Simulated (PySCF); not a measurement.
# KN (triplet) at other levels of theory, part 3 of 3

PySCF 2.14.0; each run moves one setting of the base script, with the edits that it forces. Earlier steps stand in the parts before.

## (5) Scan (ROKS)

Variant 3 changes functional: none (Hartree–Fock) → scan; SCF type: ROHF → ROKS; step after the SCF: optimize → analyze.

File input.py:

```python
from pyscf import gto, dft

mol = gto.M(
    atom='K 0 0 0; N 0 0 2.6',
    basis='jorge-dzp-dkh',
    charge=0,
    spin=2,
    verbose=4,
)
mf = dft.ROKS(mol, xc='scan')
mf = mf.sfx2c1e()
mf = mf.newton()
mf.kernel()
mf.analyze()
print('orbital energies (hartree):', mf.mo_energy[..., max(0, mol.nelec[1]-3):mol.nelec[0]+3].round(4))
```

On the command line:

```console
OMP_NUM_THREADS=1 python input.py
```

The log of the run:

```text
[... 37 set-up lines left out, the same as in an earlier log ...]
XC functionals = scan
    J. Sun, A. Ruzsinszky, and J. P. Perdew.,  Phys. Rev. Lett. 115, 036402 (2015)
    J. Sun, A. Ruzsinszky, and J. P. Perdew.,  Phys. Rev. Lett. 115, 036402 (2015)
[... 33 set-up lines left out, the same as in an earlier log ...]
  HOMO = -0.232736975779984  LUMO = -0.0735708406659581  gap/eV = 4.33113
Initial guess E= -656.847234500335  |g|= 0.260058
macro= 0  E= -656.868841600481  delta_E= -0.0216071  |g|= 0.0920236  3 KF 21 JK
macro= 1  E= -656.865653488769  delta_E= 0.00318811  |g|= 0.0789087  3 KF 15 JK
macro= 2  E= -656.882159661362  delta_E= -0.0165062  |g|= 0.149587  2 KF 5 JK
macro= 3  E= -656.885285326889  delta_E= -0.00312567  |g|= 0.044524  2 KF 5 JK
macro= 4  E= -656.885435507944  delta_E= -0.000150181  |g|= 0.000176697  4 KF 14 JK
macro= 5  E= -656.885426925377  delta_E= 8.58257e-06  |g|= 0.000162079  1 KF 9 JK
macro= 6  E= -656.885439223978  delta_E= -1.22986e-05  |g|= 6.26285e-05  3 KF 15 JK
macro= 7  E= -656.885439250476  delta_E= -2.64984e-08  |g|= 4.4196e-05  1 KF 6 JK
macro= 8  E= -656.885439257828  delta_E= -7.35201e-09  |g|= 1.99376e-05  1 KF 5 JK
macro= 9  E= -656.885439259852  delta_E= -2.02374e-09  |g|= 9.21714e-06  1 KF 4 JK
macro= 10  E= -656.885439259927  delta_E= -7.54881e-11  |g|= 7.79344e-06  1 KF 2 JK
Canonicalize SCF orbitals
macro X = 11  E=-656.885439259927  |g|= 7.79344e-06  total 23 KF 113 JK
converged SCF energy = -656.885439259927
**** SCF Summaries ****
Total Energy =                        -656.885439259927466
Nuclear Repulsion Energy =              27.069449635523078
One-electron Energy =                 -956.692397487557741
Two-electron Energy =                  272.737508592107190
Two-electron Coulomb Energy =          313.305273711548580
DFT Exchange-Correlation Energy =      -40.567765119441376
HOMO-LUMO gap [eV] =                     4.331131143899233
**** MO energy ****
                Roothaan           | alpha              | beta
MO #1   energy= -129.948235760789  | -129.948248240248  | -129.948223281329  occ= 2
MO #2   energy= -14.0880649716423  | -14.1101690977834  | -14.0659608455012  occ= 2
MO #3   energy= -13.1861632212668  | -13.1861526618335  | -13.1861737807001  occ= 2
MO #4   energy= -10.4198628995011  | -10.4198730038433  | -10.419852795159   occ= 2
MO #5   energy= -10.4198626149166  | -10.4198727219726  | -10.4198525078606  occ= 2
MO #6   energy= -10.4186062705574  | -10.4186142108303  | -10.4185983302845  occ= 2
MO #7   energy= -1.34643316232193  | -1.34651821488891  | -1.34634810975497  occ= 2
MO #8   energy= -0.711169822065748 | -0.711263497182936 | -0.711076146948555 occ= 2
MO #9   energy= -0.711169748059518 | -0.711263116636413 | -0.711076379482621 occ= 2
MO #10  energy= -0.704230429812573 | -0.705041634128167 | -0.703419225496976 occ= 2
MO #11  energy= -0.524874874163479 | -0.595049272810463 | -0.454700475516494 occ= 2
MO #12  energy= -0.0977146343375847 | -0.115158285765438 | -0.0802709829097296 occ= 2
MO #13  energy= -0.0860604418301691 | -0.167697679898069 | -0.00442320376227044 occ= 1
MO #14  energy= -0.0860553177724498 | -0.167684841148059 | -0.00442579439683977 occ= 1
MO #15  energy= -0.0548053969822314 | -0.0588464397020885 | -0.0507643542623747 occ= 0
MO #16  energy= 0.0140181877315383 | 0.0110064132147318 | 0.0170299622483625 occ= 0
MO #17  energy= 0.0140310888235305 | 0.011014836514026  | 0.0170473411330435 occ= 0
MO #18  energy= 0.0387725745881187 | 0.0319474363518209 | 0.0455977128244253 occ= 0
MO #19  energy= 0.0817490996291368 | 0.0576981052853744 | 0.105800093972906  occ= 0
MO #20  energy= 0.0991613269469965 | 0.093018145081522  | 0.105304508812461  occ= 0
MO #21  energy= 0.0992185577071852 | 0.0930754112433978 | 0.105361704170971  occ= 0
MO #22  energy= 0.129282994474918  | 0.117020201176056  | 0.14154578777378   occ= 0
MO #23  energy= 0.129299683469607  | 0.117001489273187  | 0.141597877666027  occ= 0
MO #24  energy= 0.180348786217895  | 0.165480408933311  | 0.195217163502479  occ= 0
MO #25  energy= 0.657939488730899  | 0.654667574430053  | 0.661211403031751  occ= 0
MO #26  energy= 0.701977805281463  | 0.65231363577568   | 0.751641974787242  occ= 0
MO #27  energy= 0.701994519633279  | 0.652252726420479  | 0.751736312846078  occ= 0
MO #28  energy= 1.13698476061771   | 1.09778388622218   | 1.17618563501326   occ= 0
MO #29  energy= 1.61132916004707   | 1.61093223350705   | 1.61172608658709   occ= 0
MO #30  energy= 1.61133375380684   | 1.61093553794074   | 1.61173196967293   occ= 0
MO #31  energy= 1.70435223211613   | 1.69960245786105   | 1.70910200637121   occ= 0
MO #32  energy= 2.05552338400538   | 2.03283288951495   | 2.07821387849581   occ= 0
MO #33  energy= 2.05555996750858   | 2.03286783932835   | 2.07825209568881   occ= 0
MO #34  energy= 2.06313005561608   | 1.98736314780593   | 2.13889696342623   occ= 0
MO #35  energy= 2.0633376497559    | 1.98737218093676   | 2.13930311857504   occ= 0
MO #36  energy= 2.09744911117371   | 2.06868280125681   | 2.1262154210906    occ= 0
MO #37  energy= 8.7955649398195    | 8.7953235782931    | 8.7958063013461    occ= 0
MO #38  energy= 11.5169776326968   | 11.517002145       | 11.5169531203936   occ= 0
MO #39  energy= 11.516979414538    | 11.5170037633784   | 11.5169550656977   occ= 0
MO #40  energy= 11.580355453546    | 11.5801966957513   | 11.5805142113408   occ= 0
MO #41  energy= 25.0229523182886   | 25.009489732579    | 25.0364149039982   occ= 0
MO #42  energy= 47.9665984235346   | 47.9665607158319   | 47.9666361312376   occ= 0
MO #43  energy= 47.9665989651427   | 47.9665612309957   | 47.9666366992898   occ= 0
MO #44  energy= 48.0084861075567   | 48.0084087259487   | 48.0085634891648   occ= 0
MO #45  energy= 125.787819316672   | 125.787723671529   | 125.787914961816   occ= 0
MO #46  energy= 858.778469671711   | 858.778483756922   | 858.778455586503   occ= 0
 ** Mulliken pop on meta-lowdin orthogonal AOs  **
 ** Mulliken pop  **
pop of  0 K 1s            2.00000
pop of  0 K 2s            1.99992
pop of  0 K 3s            1.99955
pop of  0 K 4s            0.30104
pop of  0 K 5s            0.01629
pop of  0 K 6s            0.00872
pop of  0 K 7s            0.00177
pop of  0 K 8s            0.00080
pop of  0 K 2px           1.99996
pop of  0 K 2py           1.99996
pop of  0 K 2pz           1.99996
pop of  0 K 3px           1.99984
pop of  0 K 3py           1.99984
pop of  0 K 3pz           1.99911
pop of  0 K 4px           0.00574
pop of  0 K 4py           0.00574
pop of  0 K 4pz           0.00443
pop of  0 K 5px           0.00056
pop of  0 K 5py           0.00056
pop of  0 K 5pz           0.00024
pop of  0 K 6px           0.00151
pop of  0 K 6py           0.00151
pop of  0 K 6pz           0.00182
pop of  0 K 7px           0.00011
pop of  0 K 7py           0.00011
pop of  0 K 7pz           0.00014
pop of  0 K 3dxy          0.00000
pop of  0 K 3dyz          0.00860
pop of  0 K 3dz^2         0.00101
pop of  0 K 3dxz          0.00860
pop of  0 K 3dx2-y2       0.00000
pop of  1 N 1s            1.99995
pop of  1 N 2s            1.96827
pop of  1 N 3s            0.00152
pop of  1 N 4s            0.00011
pop of  1 N 2px           0.97476
pop of  1 N 2py           0.97473
pop of  1 N 2pz           1.66664
pop of  1 N 3px           0.00969
pop of  1 N 3py           0.00969
pop of  1 N 3pz           0.02681
pop of  1 N 3dxy          0.00000
pop of  1 N 3dyz          0.00010
pop of  1 N 3dz^2         0.00017
pop of  1 N 3dxz          0.00010
pop of  1 N 3dx2-y2       0.00000
 ** Mulliken atomic charges  **
charge of    0K =      0.63255
charge of    1N =     -0.63255
Dipole moment(X, Y, Z, Debye):  0.03930,  0.03834, -7.77596
orbital energies (hartree): [-0.7042 -0.5249 -0.0977 -0.0861 -0.0861 -0.0548  0.014   0.014 ]
```

Wall time 30 s (1 thread of Arm Neoverse V2, shared host); peak memory 0.26 GiB.

This run: E(SCF) = -656.885439 Eh, 11 macro-iterations, μ = 7.78 D.

The bond length is a typed value, not an optimised one.

## (6) Population analysis

Variant 4 changes step after the SCF: optimize → analyze.

File input.py:

```python
from pyscf import gto, scf

mol = gto.M(
    atom='K 0 0 0; N 0 0 2.6',
    basis='jorge-dzp-dkh',
    charge=0,
    spin=2,
    verbose=4,
)
mf = scf.ROHF(mol)
mf = mf.sfx2c1e()
mf = mf.newton()
mf.kernel()
mf.analyze()
print('orbital energies (hartree):', mf.mo_energy[..., max(0, mol.nelec[1]-3):mol.nelec[0]+3].round(4))
```

On the command line:

```console
OMP_NUM_THREADS=1 python input.py
```

The log of the run:

```text
[... 60 set-up lines left out, the same as in an earlier log ...]
macro= 0  E= -655.827093741029  delta_E= -0.0062061  |g|= 0.000604425  3 KF 13 JK
macro= 1  E= -655.827093752058  delta_E= -1.10299e-08  |g|= 1.35686e-05  2 KF 6 JK
macro= 2  E= -655.827093752058  delta_E= 0  |g|= 8.46966e-06  1 KF 2 JK
Canonicalize SCF orbitals
macro X = 3  E=-655.827093752058  |g|= 8.46966e-06  total 7 KF 25 JK

WARN: HOMO -0.00045824354802477025 > LUMO -0.005193946625290893 was found in the canonicalized orbitals.

converged SCF energy = -655.827093752058
**** SCF Summaries ****
Total Energy =                        -655.827093752058431
Nuclear Repulsion Energy =              27.069449635523078
One-electron Energy =                 -956.635347827619967
Two-electron Energy =                  273.738804440038564
Two-electron Coulomb Energy =          313.299560610507228
DFT Exchange-Correlation Energy =      -39.560756170468665
HOMO-LUMO gap [eV] =                     4.077124270677408
**** MO energy ****
                Roothaan           | alpha              | beta
MO #1   energy= -134.125766720342  | -134.125783559206  | -134.125749881479  occ= 2
MO #2   energy= -15.4167500783029  | -15.4400311435564  | -15.3934690130493  occ= 2
MO #3   energy= -14.5886253718566  | -14.5886405837902  | -14.5886101599229  occ= 2
MO #4   energy= -11.5152573523214  | -11.5152954695667  | -11.515219235076   occ= 2
MO #5   energy= -11.5152573522849  | -11.5152954695303  | -11.5152192350396  occ= 2
MO #6   energy= -11.5145560567996  | -11.5145633879502  | -11.514548725649   occ= 2
MO #7   energy= -1.75411532440357  | -1.75423810478291  | -1.75399254402422  occ= 2
MO #8   energy= -0.949294716886061 | -0.94948523865437  | -0.949104195117751 occ= 2
MO #9   energy= -0.949294716879492 | -0.949485238647782 | -0.949104195111204 occ= 2
MO #10  energy= -0.944134540128132 | -0.946440585824628 | -0.941828494431634 occ= 2
MO #11  energy= -0.755622361666505 | -0.878270067296945 | -0.632974656036063 occ= 2
MO #12  energy= -0.223077204172735 | -0.252414245530456 | -0.193740162815013 occ= 2
MO #13  energy= -0.000458243560998824 | -0.327117677731363 | 0.326201190609366  occ= 1
MO #14  energy= -0.00045824354802477 | -0.327117677723027 | 0.326201190626981  occ= 1
MO #15  energy= -0.00519394662529089 | -0.0058043202011129 | -0.00458357304946942 occ= 0
MO #16  energy= 0.0720524674836398 | 0.0711888806560155 | 0.0729160543112506 occ= 0
MO #17  energy= 0.0720524674997816 | 0.0711888806733921 | 0.072916054326239  occ= 0
MO #18  energy= 0.0814665898390665 | 0.0808134786773041 | 0.0821197010007922 occ= 0
MO #19  energy= 0.118235915296182  | 0.116577587756829  | 0.119894242835529  occ= 0
MO #20  energy= 0.156207281076689  | 0.155372088150906  | 0.157042474002472  occ= 0
MO #21  energy= 0.156207281085285  | 0.15537208815948   | 0.157042474011095  occ= 0
MO #22  energy= 0.205936846485917  | 0.196203717094052  | 0.215669975877794  occ= 0
MO #23  energy= 0.205936846499351  | 0.19620371710604   | 0.215669975892662  occ= 0
MO #24  energy= 0.273311660495264  | 0.264200343368479  | 0.282422977622046  occ= 0
MO #25  energy= 0.93551006469183   | 0.921380958433035  | 0.949639170950622  occ= 0
MO #26  energy= 0.966998111195999  | 0.901801262148885  | 1.03219496024311   occ= 0
MO #27  energy= 0.966998111209636  | 0.901801262162852  | 1.03219496025642   occ= 0
MO #28  energy= 1.42626174672327   | 1.39184636874581   | 1.46067712470071   occ= 0
MO #29  energy= 1.92495839207482   | 1.92471696398123   | 1.92519982016843   occ= 0
MO #30  energy= 1.92495839210846   | 1.92471696401485   | 1.92519982020208   occ= 0
MO #31  energy= 2.02348786249888   | 2.01862393101644   | 2.02835179398132   occ= 0
MO #32  energy= 2.4286865370258    | 2.33449866958206   | 2.52287440446954   occ= 0
MO #33  energy= 2.42868653702637   | 2.33449866958264   | 2.5228744044701    occ= 0
MO #34  energy= 2.43816692863221   | 2.38455585374528   | 2.49177800351913   occ= 0
MO #35  energy= 2.4381669286515    | 2.38455585376462   | 2.49177800353838   occ= 0
MO #36  energy= 2.46184736818864   | 2.42378956781128   | 2.499905168566     occ= 0
MO #37  energy= 9.39565405130668   | 9.39557736123156   | 9.39573074138181   occ= 0
MO #38  energy= 12.1413930783833   | 12.1413420031114   | 12.1414441536552   occ= 0
MO #39  energy= 12.1413930784143   | 12.1413420031423   | 12.1414441536862   occ= 0
MO #40  energy= 12.2041290091671   | 12.204054390238    | 12.2042036280963   occ= 0
MO #41  energy= 26.2548473667838   | 26.2376727461066   | 26.2720219874611   occ= 0
MO #42  energy= 49.3464063510391   | 49.346382180456    | 49.3464305216221   occ= 0
MO #43  energy= 49.3464063510588   | 49.3463821804756   | 49.3464305216418   occ= 0
MO #44  energy= 49.3879879231456   | 49.387972563209    | 49.3880032830823   occ= 0
MO #45  energy= 127.994214999818   | 127.994199953989   | 127.994230045648   occ= 0
MO #46  energy= 864.01370137169    | 864.013697875637   | 864.013704867742   occ= 0
 ** Mulliken pop on meta-lowdin orthogonal AOs  **
 ** Mulliken pop  **
pop of  0 K 1s            2.00000
pop of  0 K 2s            1.99988
pop of  0 K 3s            1.99950
pop of  0 K 4s            0.13152
pop of  0 K 5s            0.01173
pop of  0 K 6s            0.00658
pop of  0 K 7s            0.00119
pop of  0 K 8s            0.00063
pop of  0 K 2px           2.00000
pop of  0 K 2py           2.00000
pop of  0 K 2pz           2.00000
pop of  0 K 3px           1.99987
pop of  0 K 3py           1.99987
pop of  0 K 3pz           1.99893
pop of  0 K 4px           0.00389
pop of  0 K 4py           0.00389
pop of  0 K 4pz           0.00265
pop of  0 K 5px           0.00032
pop of  0 K 5py           0.00032
pop of  0 K 5pz           0.00110
pop of  0 K 6px           0.00108
pop of  0 K 6py           0.00108
pop of  0 K 6pz           0.00036
pop of  0 K 7px           0.00007
pop of  0 K 7py           0.00007
pop of  0 K 7pz           0.00002
pop of  0 K 3dxy          0.00000
pop of  0 K 3dyz          0.00701
pop of  0 K 3dz^2         0.00098
pop of  0 K 3dxz          0.00701
pop of  0 K 3dx2-y2       0.00000
pop of  1 N 1s            2.00000
pop of  1 N 2s            1.95820
pop of  1 N 3s            0.00167
pop of  1 N 4s            0.00021
pop of  1 N 2px           0.97377
pop of  1 N 2py           0.97377
pop of  1 N 2pz           1.83608
pop of  1 N 3px           0.01389
pop of  1 N 3py           0.01389
pop of  1 N 3pz           0.04854
pop of  1 N 3dxy          0.00000
pop of  1 N 3dyz          0.00012
pop of  1 N 3dz^2         0.00023
pop of  1 N 3dxz          0.00012
pop of  1 N 3dx2-y2       0.00000
 ** Mulliken atomic charges  **
charge of    0K =      0.82048
charge of    1N =     -0.82048
Dipole moment(X, Y, Z, Debye):  0.00000,  0.00000, -10.71834
orbital energies (hartree): [-9.441e-01 -7.556e-01 -2.231e-01 -5.000e-04 -5.000e-04 -5.200e-03
  7.210e-02  7.210e-02]
```

Run time: 1 s. Hardware: 1 thread of Arm Neoverse V2, shared host.

This run: E(SCF) = -655.827094 Eh (no change), 3 macro-iterations, μ = 10.72 D.

The bond length is a typed value, not an optimised one.

## (7) Side by side

The summary covers parts 1 to 3.

| run | E(SCF) (hartree) | from base (eV) | cycles | SCF dipole (D) | after the SCF |
| --- | --- | --- | --- | --- | --- |
| base | -655.827094 | 0 | 3 macro | n/a | bond 2.628 Å, -0.002 eV |
| slater, (ROKS) (poor choice) | -652.698222 | not comparable | 6 macro | 5.75 | n/a |
| CASSCF | -655.827094 | 0.0000 | 3 macro | 10.72 | CASSCF correlation -1.155 eV |
| scan (ROKS) | -656.885439 | not comparable | 11 macro | 7.78 | n/a |
| population analysis | -655.827094 | 0.0000 | 3 macro | 10.72 | n/a |

SCF columns refer to the geometry typed in the script.

Wall time on 1 thread of Arm Neoverse V2, shared host, start-up included: base 2.6 s; slater, (ROKS) (poor choice) 4.6 s; CASSCF 2.7 s; scan (ROKS) 30 s; population analysis 1 s.

A lower total energy from another functional means nothing by itself. The dearest run is “scan (ROKS)”, at 30 s against 2.6 s. Rows marked «poor choice» come from settings spoiled on purpose.
